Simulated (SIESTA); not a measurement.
Runs of SIESTA 5.4.2 on PdBr2. The structure is cubic, space group Fm-3m (No. 225). The conventional cell has a = 6.759 Å, b = 6.759 Å, c = 6.759 Å, α = 90.00°, β = 90.00°, γ = 90.00°. Pd (site symmetry m-3m) has 8 Br at 2.93 Å as nearest neighbours. Around Br (site symmetry -43m) lie 4 Pd at 2.93 Å. The cell comes from a database or a generator and needn't be the stable form of this composition.

| task | level | potentials or basis | spin | U | fixed moment (μB) | cell | hubbard projector method | mixer | mixing weight | mixing history | optimiser | energy shift | other keys | gap on the mesh (eV) | pressure (GPa) | moment (μB) |
| --- | --- | --- | --- | --- | --- | --- | --- | --- | --- | --- | --- | --- | --- | --- | --- | --- |
| single point | PBE+U | PseudoDojo 0.4 standard (PBE files), DZP (energy shift 0.002 Ry) | collinear, ferromagnetic start | Pd d U = 3.5 eV | - | as given | 2 | - | - | - | - | 0.002 Ry | - | none | 0.1 | 1.99 |
| atomic charges | PBEsol+U | PseudoDojo 0.4 standard (PBEsol files), DZP (energy shift 0.002 Ry) | collinear, random start | Pd d U = 6 eV | - | as given | 1 | Broyden | 0.02 | 12 | - | 0.002 Ry | mixer = Broyden; weight = 0.02; history = 12 | none | (a) | 1.98 |
| relaxation of the atoms | PBEsol+U | PseudoDojo 0.4 standard (PBEsol files), SZP (energy shift 0.001 Ry) | collinear, ferromagnetic start | Pd d U = 2 eV | - | atoms relaxed | 1 | - | - | - | Broyden | 0.001 Ry | btype = splitgauss; shift = 0.001 | none | -4.0 | 1.85 |
| band structure | PBE+U | PseudoDojo 0.4 standard (PBE files), SZP (energy shift 0.002 Ry) | collinear, zero start | Pd d U = 8 eV | 0.0 | as given | 1 | - | - | - | - | 0.002 Ry | - | - | (b) | 0.00 |
| single point | LDA | PseudoDojo 0.4 standard (PBE files), DZ (energy shift 0.002 Ry) | collinear, ferromagnetic start | - | - | as given | - | - | - | - | - | 0.002 Ry | pp_xc = pbe; mix = charge; max_scf = 80 | none | -5.5 | 1.48 |

Alike in all rows: k mesh 6 × 6 × 6; smearing fermi-dirac 0.05 eV; grid cutoff 800 Ry.

Estimate the missing entries.

(a) -3.9; (b) -2.0.

Caveats: the basis of atomic orbitals isn't converged, which shifts pressures, moduli and gaps; semicore shells carry a single zeta, which can move pressures by several GPa and volumes by a few percent (some runs); the relaxation stopped at its first step, so nothing moved (some runs); the total moment is fixed, so each spin has its own Fermi level (some runs); the basis has no polarisation orbitals (some runs); the potentials were made for another functional, which shifts forces and pressure (some runs).

A k mesh can miss the band edges, and the runs leave out spin-orbit coupling on Br, Pd.

A gap of «none» marks a metal or a gap under the smearing width.

Time and hardware: 5 timed runs behind this (inputs of 3 atoms) needed 1.9 to 10 min of wall time each (median 6 min), on one thread of Arm Neoverse V1. Of these: LDA single point, 1.9 min; PBE+U band structure, 2.1 min; PBE+U single point, 7.9 min; PBEsol+U relaxation, 10 min. Launch command of the longest: `siesta PdBr2.fdf > PdBr2.out 2>&1`. Each time covers all that its run computed. The hosts were shared with other jobs.
